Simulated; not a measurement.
**Y5N: from a guess to a relaxed structure**

The task: take a trial cell of Y5N to zero force and stress.

Computed with an electronic-structure code (DFT PBE, scalar-relativistic, plane waves, PAW, unless a step's input says otherwise).

## (1) The starting structure

Symmetry: P6/mmm, No. 191, hexagonal system. Conventional cell: a = 5.497 Å, b = 5.497 Å, c = 5.609 Å, α = 90.00°, β = 90.00°, γ = 120.00°. Y (site symmetry mmm) is surrounded by 4 Y at 2.75 Å. Y (site symmetry -6m2) is surrounded by 3 N at 3.17 Å and 9 Y at 3.17 to 3.22 Å. N (site symmetry 6/mmm) is surrounded by 6 Y at 3.17 Å.

Coordinates:

```cif
data_structure
_symmetry_space_group_name_H-M 'P 1'
_symmetry_Int_Tables_number 1
_cell_length_a 5.4974
_cell_length_b 5.4974
_cell_length_c 5.6090
_cell_angle_alpha 90.000
_cell_angle_beta 90.000
_cell_angle_gamma 120.000
_cell_volume 146.80
loop_
_atom_site_label
_atom_site_type_symbol
_atom_site_fract_x
_atom_site_fract_y
_atom_site_fract_z
_atom_site_occupancy
Y1 Y 0.50000 0.00000 0.00000 1
Y2 Y 0.00000 0.50000 0.00000 1
Y3 Y 0.50000 0.50000 0.00000 1
Y4 Y 0.33333 0.66667 0.50000 1
Y5 Y 0.66667 0.33333 0.50000 1
N1 N 0.00000 0.00000 0.50000 1
```

A structure generator made this guess: random cell by space group and Wyckoff sites (P6/mmm, No. 191). Its size is a rough estimate.

## (2) The guess as it stands, on a coarse mesh

input.yaml

```yaml
crystal:
  lattice:
    - [5.497377, 0.0, 0.0]
    - [-2.7486885, 4.76086814, 0.0]
    - [0.0, 0.0, 5.60903142]
  atoms:
    - { symbol: "Y", position: [0.5, 0.0, 0.0] }
    - { symbol: "Y", position: [0.0, 0.5, 0.0] }
    - { symbol: "Y", position: [0.5, 0.5, 0.0] }
    - { symbol: "Y", position: [0.33333333, 0.66666667, 0.5] }
    - { symbol: "Y", position: [0.66666667, 0.33333333, 0.5] }
    - { symbol: "N", position: [0.0, 0.0, 0.5] }
basis:
  ecutwfc: 420
kpoints:
  mp_grid: { grid: [6, 6, 4] }
hamiltonian:
  xc: pbe
scf:
  occupations: { method: gaussian, width: 0.1 }
  lower_state_search: "off"
output:
  forces: true
  stress: true
  eigenvalues: true
```

The run is started by

```sh
$ dft run input.yaml --threads 1 --pin off --max-ram 2560MiB --backend cpu --events-out ev --progress --plain --runs-dir out
```

Log (excerpt; [...] marks lines left out):

```text
[...]
SCF converged after 7 iterations
Free energy (F): -19617.096897 eV
[...]
E sigma→0 (E₀):  -19617.069718 eV
Entropy (-TS):   -0.054358 eV (-9.060 meV/atom)
Fermi energy:    10.856372 eV
[...]
--- Forces (eV/Å), atoms counted from 1 ---
  atom   1  Y     -0.00000000     0.00000000     0.00000000
  atom   2  Y     -0.00000000     0.00000000     0.00000000
  atom   3  Y      0.00000000    -0.00000000     0.00000000
  atom   4  Y     -0.00000000     0.00000000     0.00000000
  atom   5  Y     -0.00000000     0.00000000     0.00000000
  atom   6  N      0.00000000     0.00000000     0.00000000
[...]
--- Stress (GPa, compression-positive) ---
       11.217620       0.000000       0.000000
       -0.000000      11.217620       0.000000
        0.000000       0.000000      13.384263
  P = ⅓ Tr σ = 11.9398 GPa (119.398 kbar)
--- Band table (eV; the first three rows and the last of 21) ---
[...]
```

Run time: 13 s. Hardware: 1 thread of AMD EPYC (Zen 3), shared host; peak memory 0.43 GiB.

From the probe: pressure 11.9 GPa, largest force 0.00 eV/Å, gap on this mesh none (metal). A guess like this is first relaxed loosely on the coarse mesh.

## (3) Spin check on a coarse mesh

input.yaml: that of step 2 with these lines changed.

```diff
@@ -11,3 +11,3 @@
     - { symbol: "Y", position: [0.66666667, 0.33333333, 0.5] }
-    - { symbol: "N", position: [0.0, 0.0, 0.5] }
+    - { symbol: "N", position: [0.0, 0.0, 0.5], spin: 1.0 }
 basis:
@@ -25 +25,4 @@
   eigenvalues: true
+  populations: true
+magnetization:
+  spin_polarized: true
```

The run is started by

```sh
$ dft run input.yaml --threads 1 --pin off --max-ram 2560MiB --backend cpu --events-out ev --progress --plain --runs-dir out
```

Log (excerpt; [...] marks lines left out):

```text
[...]
SCF converged after 24 iterations
Magnetization: 1.0127 μB (30.5064 up, 29.4936 down)
Absolute magnetization: 1.0169 μB (∫|ρ↑−ρ↓|, with the PAW one-centre terms)
Spin contamination: 0.0201 ħ² per cell (⟨S²⟩ above its minimum at these occupations)
[...]
        0.000000       0.000000      13.458415
  P = ⅓ Tr σ = 11.8950 GPa (118.950 kbar)
--- Band table (eV; the first three rows and the last of 42) ---
[...]
--- Löwdin populations: 6 sites ---
  site symbol       q [e]    m [muB]
     0      Y     10.9759     0.2315
     1      Y     10.9759     0.2315
     2      Y     10.9759     0.2315
     3      Y     10.6741     0.1157
     4      Y     10.6741     0.1157
     5      N      5.5788     0.0782
  spilling = 0.002423 (of n_electrons = 60.000000)
```

Run time: 80 s. Hardware: 1 thread of AMD EPYC (Zen 3), shared host; peak memory 0.52 GiB.

Per atom:

```csv
atom,moment in the atom's sphere (μB),Löwdin electrons
Y1,0.12,10.98
Y2,0.12,10.98
Y3,0.12,10.98
Y4,0.08,10.67
Y5,0.08,10.67
N6,0.07,5.58
```

The same cell is solved with trial moments on N. The largest site moment that stays is 0.12 μB and the cell's total 1.01 μB. The workflow keeps spin only above 0.25 μB on a site, so the next run goes without spin, although a moment survived, so a magnetic state may lie a little lower.

## (4) A loose first relaxation

input.yaml: that of step 3 with these lines changed.

```diff
@@ -11,3 +11,3 @@
     - { symbol: "Y", position: [0.66666667, 0.33333333, 0.5] }
-    - { symbol: "N", position: [0.0, 0.0, 0.5], spin: 1.0 }
+    - { symbol: "N", position: [0.0, 0.0, 0.5] }
 basis:
@@ -25,4 +25,6 @@
   eigenvalues: true
-  populations: true
-magnetization:
-  spin_polarized: true
+relax:
+  adjacent_minimum: "off"
+  f_tol: 0.04
+  max_steps: 70
+  cell: { stress_tol: 0.4 }
```

The run is started by

```sh
$ dft run input.yaml --threads 1 --pin off --max-ram 2560MiB --backend cpu --events-out ev --progress --plain --runs-dir out
```

Log:

```text
Warning: RAYON_NUM_THREADS=1 ignored (pool sized by the plan → 1); use --threads N
Engine: dft, x86_64-unknown-linux-gnu
Pseudopotentials: kind: paw
Pseudopotential: Y, paw, valence charge 11, recommended cutoff 420 eV (normal), Y.paw
Pseudopotential: N, paw, valence charge 5, recommended cutoff 420 eV (normal), N.paw
Functional definition: PBE
  parameter kappa = 0.804
  parameter beta = 0.06672455060314922
  exchange = pbe_x(kappa = kappa, mu = beta*pi^2/3)
  correlation = pbe_c(beta = beta)
Crystal: 6 atoms, lattice volume = 146.801 Å³
Basis set: ecut = 420 eV, 2833 PW (Γ), exchange–correlation on 80×80×80 points (8 copies of the dense FFT grid, shifted against one another)
Bands: 36, of which v1, the nominal top of the filled ones, is band 30 counted from 1 (29 counted from 0)
Symmetry: 24 space group operations
Space group: P6/mmm (ITA 191), of the structure as read, at distance tolerance 5.3e-5 Å
k-points: 21 of 144
Non-local potential: Y, projectors of the file, l = 0: 3, l = 1: 2, l = 2: 2, l = 3: 1
Non-local potential: N, projectors of the file, l = 0: 2, l = 1: 2, l = 2: 1
PAW form: soft (Blöchl's): semilocal exchange-correlation on the pseudo side does not see the compensation charge
PAW one-centre angular grid: Y, 590 points (default); XC on 64 Gauss nodes
PAW one-centre angular grid: N, 110 points (default); XC on 64 Gauss nodes
Initial density: superposition of atomic densities (neutral atoms: chi_scale 0, normalization atom), corrected by the library's trained network
Initial wavefunctions: pseudopotential atomic-orbital guess
Functional: x = pbe(κ = 0.804, μ = 0.2195149727645171), c = pbe(β = 0.06672455060314922)
SCF iter   1: F=—  HF=-19617.138567 eV  |F-HF|=—  |Δ(HF+E_count)|=         —  Δρ=1.06e-2  dr2=3.58e-1  ethr=1.77e-3  ⟨swp⟩=5.2  Hψ=2980  notcnv=0
preconditioner: auto → Kerker (q_TF=auto, 2.350 Å⁻¹)  [metal: Δε(μ)=0.007 eV  Ē_g=3.163 eV  σ=0.100 eV  W_gap=0.04  n_scr=28 (ndim 8)  ℏωp=13.7 eV  f_vac=0.000  D(μ)=11.44/eV (n_scr^D=144)]
SCF iter   2: F=—  HF=-19617.102459 eV  |F-HF|=—  |Δ(HF+E_count)|=   3.61e-2  Δρ=4.27e-3  dr2=5.48e-2  ethr=5.97e-4  ⟨swp⟩=1.0  Hψ=925  notcnv=0  defer=1
SCF iter   3: F=—  HF=-19617.096798 eV  |F-HF|=—  |Δ(HF+E_count)|=   5.66e-3  Δρ=1.19e-3  dr2=2.50e-3  ethr=9.13e-5  ⟨swp⟩=1.9  Hψ=838  notcnv=0  defer=1
SCF iter   4: F=—  HF=-19617.096878 eV  |F-HF|=—  |Δ(HF+E_count)|=   8.07e-5  Δρ=3.63e-4  dr2=2.93e-4  ethr=4.16e-6  ⟨swp⟩=1.8  Hψ=808  notcnv=0  defer=1
SCF iter   5: F=—  HF=-19617.096888 eV  |F-HF|=—  |Δ(HF+E_count)|=   9.20e-6  Δρ=9.30e-5  dr2=2.38e-5  ethr=4.89e-7  ⟨swp⟩=1.9  Hψ=801  notcnv=0  defer=1
SCF iter   6: F=—  HF=-19617.096896 eV  |F-HF|=—  |Δ(HF+E_count)|=   8.85e-6  Δρ=2.73e-5  dr2=1.65e-6  ethr=3.97e-8  ⟨swp⟩=2.0  Hψ=919  notcnv=0  defer=1
SCF iter   7: F=-19617.096897 eV  HF=-19617.096897 eV  |F-HF|=6.02e-9  |Δ(HF+E_count)|=   5.28e-7  Δρ=5.23e-6  dr2=4.80e-8  ethr=1.67e-10  ⟨swp⟩=4.7  Hψ=3130  notcnv=0
SCF 1 converged in 7 iterations: F = -19617.096897 eV  dr2 = 4.80e-8
relax step   1: F+E_penalty+E_count = -19617.09689690 eV  Δ(F+E_penalty+E_count) = +0.000e0 eV  max|allowed force component| = 8.192e-19 eV/Å  Δτ_max = 0.0000 Å  P = +11.940 GPa  Ω = 146.801 Å³  (7 SCF iters, dr2 threshold 1.00e-7 eV, accepted)
Crystal: 6 atoms, lattice volume = 166.032 Å³
Basis set: ecut = 420 eV, 3247 PW (Γ), exchange–correlation on 80×80×80 points (8 copies of the dense FFT grid, shifted against one another)
Initial density: handed on by an earlier stage of this run
Initial wavefunctions: those handed on with the density
SCF iter   1: F=—  HF=-19618.758038 eV  |F-HF|=—  |Δ(HF+E_count)|=         —  Δρ=4.27e-2  dr2=7.84e0  ethr=3.10e-3  ⟨swp⟩=5.6  Hψ=2570  notcnv=0
preconditioner: auto → Kerker (q_TF=auto, 2.303 Å⁻¹)  [metal: Δε(μ)=0.028 eV  Ē_g=3.166 eV  σ=0.100 eV  W_gap=0.16  n_scr=28 (ndim 8)  ℏωp=12.9 eV  f_vac=0.000  D(μ)=9.59/eV (n_scr^D=84)]
SCF iter   2: F=—  HF=-19618.219038 eV  |F-HF|=—  |Δ(HF+E_count)|=   5.39e-1  Δρ=1.07e-2  dr2=8.40e-1  ethr=3.10e-3  ⟨swp⟩=1.9  Hψ=985  notcnv=0
SCF iter   3: F=—  HF=-19618.134895 eV  |F-HF|=—  |Δ(HF+E_count)|=   8.41e-2  Δρ=4.43e-3  dr2=6.62e-2  ethr=1.40e-3  ⟨swp⟩=1.7  Hψ=784  notcnv=0
SCF iter   4: F=—  HF=-19618.119546 eV  |F-HF|=—  |Δ(HF+E_count)|=   1.53e-2  Δρ=1.02e-3  dr2=4.62e-3  ethr=1.10e-4  ⟨swp⟩=2.0  Hψ=1043  notcnv=0
SCF iter   5: F=—  HF=-19618.118911 eV  |F-HF|=—  |Δ(HF+E_count)|=   6.35e-4  Δρ=3.44e-4  dr2=3.34e-4  ethr=7.69e-6  ⟨swp⟩=2.0  Hψ=1000  notcnv=0
SCF iter   6: F=—  HF=-19618.118941 eV  |F-HF|=—  |Δ(HF+E_count)|=   3.03e-5  Δρ=9.45e-5  dr2=2.06e-5  ethr=5.56e-7  ⟨swp⟩=2.0  Hψ=981  notcnv=0
SCF iter   7: F=—  HF=-19618.118949 eV  |F-HF|=—  |Δ(HF+E_count)|=   7.82e-6  Δρ=2.64e-5  dr2=2.19e-6  ethr=3.44e-8  ⟨swp⟩=2.0  Hψ=934  notcnv=0
SCF iter   8: F=-19618.118950 eV  HF=-19618.118950 eV  |F-HF|=2.26e-8  |Δ(HF+E_count)|=   7.02e-7  Δρ=5.08e-6  dr2=5.53e-8  ethr=1.00e-9  ⟨swp⟩=6.1  Hψ=2868  notcnv=0
SCF 2 converged in 8 iterations: F = -19618.118950 eV  dr2 = 5.53e-8
relax step   2: F+E_penalty+E_count = -19618.11894992 eV  Δ(F+E_penalty+E_count) = -1.022e0 eV  max|allowed force component| = 3.951e-18 eV/Å  Δτ_max = 0.0000 Å  P = +5.580 GPa  Ω = 166.032 Å³  energy of the carried Pulay correction = -6.862e-3 eV  (8 SCF iters, dr2 threshold 6.00e-7 eV, accepted)
Crystal: 6 atoms, lattice volume = 187.581 Å³
Basis set: ecut = 420 eV, 3657 PW (Γ), exchange–correlation on 80×80×80 points (8 copies of the dense FFT grid, shifted against one another)
SCF iter   1: F=—  HF=-19619.206247 eV  |F-HF|=—  |Δ(HF+E_count)|=         —  Δρ=4.19e-2  dr2=8.81e0  ethr=3.10e-3  ⟨swp⟩=6.6  Hψ=2668  notcnv=0
preconditioner: auto → Kerker (q_TF=auto, 2.256 Å⁻¹)  [metal: Δε(μ)=0.025 eV  Ē_g=1.884 eV  σ=0.100 eV  W_gap=0.14  n_scr=28 (ndim 8)  ℏωp=11.5 eV  f_vac=0.000  D(μ)=9.30/eV (n_scr^D=82)]
SCF iter   2: F=—  HF=-19618.638842 eV  |F-HF|=—  |Δ(HF+E_count)|=   5.67e-1  Δρ=9.87e-3  dr2=8.23e-1  ethr=3.10e-3  ⟨swp⟩=1.6  Hψ=951  notcnv=0
SCF iter   3: F=—  HF=-19618.570165 eV  |F-HF|=—  |Δ(HF+E_count)|=   6.87e-2  Δρ=4.30e-3  dr2=4.68e-2  ethr=1.37e-3  ⟨swp⟩=1.9  Hψ=810  notcnv=0  defer=1
SCF iter   4: F=—  HF=-19618.561248 eV  |F-HF|=—  |Δ(HF+E_count)|=   8.92e-3  Δρ=1.12e-3  dr2=1.15e-2  ethr=7.80e-5  ⟨swp⟩=2.0  Hψ=1025  notcnv=0  defer=1
SCF iter   5: F=—  HF=-19618.560013 eV  |F-HF|=—  |Δ(HF+E_count)|=   1.24e-3  Δρ=4.29e-4  dr2=6.84e-4  ethr=1.92e-5  ⟨swp⟩=2.0  Hψ=871  notcnv=0  defer=1
SCF iter   6: F=—  HF=-19618.560051 eV  |F-HF|=—  |Δ(HF+E_count)|=   3.79e-5  Δρ=1.21e-4  dr2=4.05e-5  ethr=1.14e-6  ⟨swp⟩=2.0  Hψ=870  notcnv=0  defer=1
SCF iter   7: F=—  HF=-19618.560070 eV  |F-HF|=—  |Δ(HF+E_count)|=   1.88e-5  Δρ=4.85e-5  dr2=1.16e-5  ethr=6.74e-8  ⟨swp⟩=2.0  Hψ=933  notcnv=0  defer=1
SCF iter   8: F=-19618.560070 eV  HF=-19618.560070 eV  |F-HF|=4.82e-8  |Δ(HF+E_count)|=   2.96e-7  Δρ=9.17e-6  dr2=3.06e-7  ethr=1.00e-9  ⟨swp⟩=4.7  Hψ=2870  notcnv=0
SCF 3 converged in 8 iterations: F = -19618.560070 eV  dr2 = 3.06e-7
relax step   3: F+E_penalty+E_count = -19618.56007033 eV  Δ(F+E_penalty+E_count) = -4.411e-1 eV  max|allowed force component| = 4.626e-18 eV/Å  Δτ_max = 0.0000 Å  P = +1.260 GPa  Ω = 187.581 Å³  energy of the carried Pulay correction = -1.371e-2 eV  (8 SCF iters, dr2 threshold 6.00e-7 eV, accepted)
[... 13 lines left out ...]
relax step   4: F+E_penalty+E_count = -19618.60469718 eV  Δ(F+E_penalty+E_count) = -4.463e-2 eV  max|allowed force component| = 4.626e-18 eV/Å  Δτ_max = 0.0000 Å  P = +0.066 GPa  Ω = 195.955 Å³  energy of the carried Pulay correction = -1.620e-2 eV  (7 SCF iters, dr2 threshold 6.00e-7 eV, accepted)
[... 12 lines left out ...]
relax step   5: F+E_penalty+E_count = -19618.66556847 eV  Δ(F+E_penalty+E_count) = -6.087e-2 eV  max|allowed force component| = 5.590e-18 eV/Å  Δτ_max = 0.0000 Å  P = +0.414 GPa  Ω = 195.955 Å³  stress off target by 6.09e-1 GPa  SCF on the basis re-selected at this cell (its energy is not comparable with the rows above)  (7 SCF iters)
[... 12 lines left out ...]
relax step   6: F+E_penalty+E_count = -19618.67306219 eV  Δ(F+E_penalty+E_count) = -7.494e-3 eV  max|allowed force component| = 9.252e-18 eV/Å  Δτ_max = 0.0000 Å  P = +0.023 GPa  Ω = 199.444 Å³  energy of the carried Pulay correction = -1.093e-3 eV  (6 SCF iters, dr2 threshold 6.00e-7 eV, accepted)
iter 1 solved again at ethr=1.99e-7 eV; its pass at ethr=3.10e-3 eV (dr2=1.19e-4 eV) is discarded
SCF iter   1: F=—  HF=-19618.674132 eV  |F-HF|=—  |Δ(HF+E_count)|=         —  Δρ=4.65e-5  dr2=3.59e-6  ethr=1.99e-7  ⟨swp⟩=4.0  Hψ=5132  notcnv=0
preconditioner: auto → Kerker (q_TF=auto, 2.233 Å⁻¹)  [metal: Δε(μ)=0.035 eV  Ē_g=2.739 eV  σ=0.100 eV  W_gap=0.19  n_scr=28 (ndim 8)  ℏωp=11.8 eV  f_vac=0.000  D(μ)=13.77/eV (n_scr^D=150)]
SCF iter   2: F=—  HF=-19618.674181 eV  |F-HF|=—  |Δ(HF+E_count)|=   4.91e-5  Δρ=1.99e-5  dr2=2.97e-7  ethr=5.99e-9  ⟨swp⟩=2.0  Hψ=855  notcnv=0
SCF iter   3: F=—  HF=-19618.674181 eV  |F-HF|=—  |Δ(HF+E_count)|=   8.06e-7  Δρ=5.59e-6  dr2=4.88e-8  ethr=4.96e-10  ⟨swp⟩=2.0  Hψ=966  notcnv=0
SCF iter   4: F=—  HF=-19618.674182 eV  |F-HF|=—  |Δ(HF+E_count)|=   5.80e-8  Δρ=1.44e-6  dr2=8.13e-9  ethr=8.13e-11  ⟨swp⟩=2.0  Hψ=969  notcnv=0
iter 5 did not close the SCF: its close was put off for the readings that it lacked (scf_convergence_deferred on its scf_iter line)
SCF iter   5: F=-19618.674182 eV  HF=-19618.674182 eV  |F-HF|=1.42e-10  |Δ(HF+E_count)|=   2.22e-9  Δρ=4.88e-7  dr2=9.78e-10  ethr=1.35e-11  ⟨swp⟩=2.0  Hψ=970  notcnv=0
SCF iter   6: F=-19618.674182 eV  HF=-19618.674182 eV  |F-HF|=1.46e-11  |Δ(HF+E_count)|=  2.58e-10  Δρ=1.26e-7  dr2=5.38e-11  ethr=1.63e-12  ⟨swp⟩=2.1  Hψ=2297  notcnv=0
SCF 7 converged in 6 iterations: F = -19618.674182 eV  dr2 = 5.38e-11
relax step   7: F+E_penalty+E_count = -19618.67418155 eV  Δ(F+E_penalty+E_count) = -1.119e-3 eV  max|allowed force component| = 9.252e-18 eV/Å  Δτ_max = 0.0000 Å  P = +0.024 GPa  Ω = 199.444 Å³  stress off target by 7.74e-2 GPa  SCF on the basis re-selected at this cell (its energy is not comparable with the rows above)  (6 SCF iters)
basis re-selected at this cell: Δ(F+E_penalty+E_count) = -1.119e-3 eV, ΔP = +0.001 GPa vs the last step (what re-selecting the basis moved, of the pressure what is left beyond the Pulay correction that the steps carried, after the strain that the cell walked since its last selection, with what the two solves' SCF thresholds leave and, on support functions, any second-order correction that the steps lacked; it is no measure of the basis error at this ecutwfc). This SCF's stress stands 7.74e-2 GPa from its target on what of the cell is left free (relax.cell.stress_tol is 4.00e-1 GPa) and its largest allowed force component is 9.25e-18 eV/Å (relax.f_tol is 4.00e-2 eV/Å): within both
SCF converged after 6 iterations
Free energy (F): -19618.674182 eV
Harris-Foulkes:  -19618.674182 eV  (|F-HF|=1.46e-11)
Internal energy: -19618.605335 eV  (E = F + TS)
E sigma→0 (E₀):  -19618.639758 eV
Entropy (-TS):   -0.068847 eV (-11.474 meV/atom)
Fermi energy:    7.368162 eV
--- Per-component energies (eV) ---
  E_band       = -719.115998
  E_kinetic    = 1642.621098
  E_local      = -3875.037670  (includes V_loc(G=0)·N_el)
  E_nonlocal   = 300.894440
  E_hartree    = 1279.381023
  E_xc         = -919.708612
  E_vxc        = -1062.297947  (∫ρ·V_xc dr)
  E_paw        = -14252.734145  (= ΣΔE_a)
  E_vpaw       = -284.058231  (= ΣTr[D̂ρ^β])
  E_aug_tail   = 0.000090  (compensation charges beyond the density's cutoff)
  E_ewald      = -3794.021558
  E_smearing   = -0.068847  (= −TS)
  E_closure    = -0.000000  (closes the sum)
  Σ components = -19618.674182   (vs F -19618.674182, Δ=0.00e0)
--- Forces (eV/Å), atoms counted from 1 ---
  atom   1  Y      0.00000000     0.00000000     0.00000000
  atom   2  Y      0.00000000     0.00000000     0.00000000
  atom   3  Y      0.00000000    -0.00000000     0.00000000
  atom   4  Y      0.00000000    -0.00000000     0.00000000
  atom   5  Y     -0.00000000     0.00000000     0.00000000
  atom   6  N      0.00000000    -0.00000000     0.00000000
  max |Σ_I F_I| component: 1.16e-18 eV/Å
--- Stress (GPa, compression-positive) ---
        0.074333       0.000000       0.000000
       -0.000000       0.074333       0.000000
        0.000000       0.000000      -0.077392
  P = ⅓ Tr σ = 0.0238 GPa (0.238 kbar)
--- Band table (eV; the first three rows and the last of 21) ---
  k-point 0: bands = ["-35.8359", "-35.7988", "-35.4010", "-35.2149", "-35.2149", "-16.2105", "-15.9441", "-15.9234", "-15.9234", "-15.7998", "-15.7998", "-15.7209", "-15.6862", "-15.6862", "-15.2160", "-15.1927", "-15.1927", "-15.0688", "-14.7664", "-14.7664", "-4.3608", "3.3727", "5.5679", "6.0510", "6.0510", "6.3672", "6.5051", "6.5934", "6.7691", "6.7691", "7.3387", "7.3387", "7.4691", "7.4691", "7.8580", "8.0655"]
  k-point 1: bands = ["-35.8346", "-35.7988", "-35.4024", "-35.2149", "-35.2149", "-16.2495", "-15.9372", "-15.9372", "-15.8725", "-15.7871", "-15.7871", "-15.6986", "-15.6986", "-15.6771", "-15.2966", "-15.1766", "-15.1766", "-15.0687", "-14.7673", "-14.7673", "-4.3583", "3.6813", "5.5866", "5.6765", "5.9258", "5.9459", "5.9459", "6.5139", "6.5139", "7.2152", "7.5239", "7.5239", "7.7311", "7.7311", "8.2248", "8.2248"]
  k-point 2: bands = ["-35.8333", "-35.7988", "-35.4039", "-35.2149", "-35.2149", "-16.2833", "-15.9505", "-15.9505", "-15.7719", "-15.7689", "-15.7689", "-15.7164", "-15.7164", "-15.6385", "-15.4060", "-15.1610", "-15.1610", "-15.0687", "-14.7682", "-14.7682", "-4.3558", "4.1255", "5.2786", "5.3847", "5.7578", "5.8649", "5.8649", "6.3128", "6.3128", "7.5284", "7.6389", "7.6389", "7.8869", "8.2322", "8.2322", "8.2400"]
  k-point 20: bands = ["-35.8161", "-35.8161", "-35.3106", "-35.3106", "-35.2151", "-15.9729", "-15.8595", "-15.8595", "-15.8405", "-15.8405", "-15.6931", "-15.6253", "-15.5848", "-15.5848", "-15.2786", "-15.2786", "-15.2462", "-15.2462", "-15.1621", "-14.9370", "-4.3431", "5.3631", "5.3631", "5.7079", "5.9042", "5.9042", "6.4887", "6.4887", "7.2278", "7.3302", "7.7263", "7.7273", "7.7273", "7.8976", "7.8976", "8.0204"]
--- Relaxed structure (5 steps of the walk, 5 accepted, 2 SCFs on fresh bases) ---
  F+E_penalty+E_count = -19618.67418155 eV   max|allowed force component| = 9.252e-18 eV/Å   (the final SCF, on the basis selected at the relaxed cell)
  cell:  # Å, volume = 199.4443 Å³
    - [6.169549367605208, 0.0, 0.0]
    - [-3.084774683802604, 5.342986482248327, 0.0]
    - [0.0, 0.0, 6.050399802967812]
  atoms:
    - { symbol: Y, position: [0.5000000000000001, -3.258740887821172e-35, 0.0] }
    - { symbol: Y, position: [0.0, 0.5000000000000001, 0.0] }
    - { symbol: Y, position: [0.5000000000000001, 0.5000000000000001, 0.0] }
    - { symbol: Y, position: [0.33333333333333337, 0.6666666666666667, 0.5] }
    - { symbol: Y, position: [0.6666666666666667, 0.33333333333333337, 0.5] }
    - { symbol: N, position: [-5.226554162386581e-35, -3.9329631404738277e-35, 0.5] }
```

Run time: 1.8 min. Hardware: 1 thread of AMD EPYC (Zen 3), shared host; peak memory 0.5 GiB.

Relaxation path:

| step | E - E(step 1) (eV/cell) | largest force component (eV/Å) | pressure (GPa) | volume (Å³) |
| --- | --- | --- | --- | --- |
| 1 | 0.0000 | 0.0000 | 11.94 | 146.80 |
| 2 | -1.0221 | 0.0000 | 5.58 | 166.03 |
| 3 | -1.4632 | 0.0000 | 1.26 | 187.58 |
| 4 | -1.5078 | 0.0000 | 0.07 | 195.95 |
| 5 | -1.5687 | 0.0000 | 0.41 | 195.95 |
| 6 | -1.5762 | 0.0000 | 0.02 | 199.44 |
| 7 | -1.5773 | 0.0000 | 0.02 | 199.44 |

Step 1 is the start. Steps 5, 7 each repeat the geometry before them on a plane-wave basis chosen anew, so the energy can jump there without any move.

|  | before | after | change |
| --- | --- | --- | --- |
| a (Å) | 5.497 | 6.170 | +12.2 % |
| b (Å) | 5.497 | 6.170 | +12.2 % |
| c (Å) | 5.609 | 6.050 | +7.9 % |
| volume (Å³/atom) | 24.47 | 33.24 | +35.9 % |
| shortest distance (Å) | 2.749 | 3.085 | +12.2 % |
| space group (0.01 Å) | P6/mmm | P6/mmm | same |


The run keeps the 24 symmetry operations of the start, so it could not have lowered the symmetry.

[end of part 1 of 3]
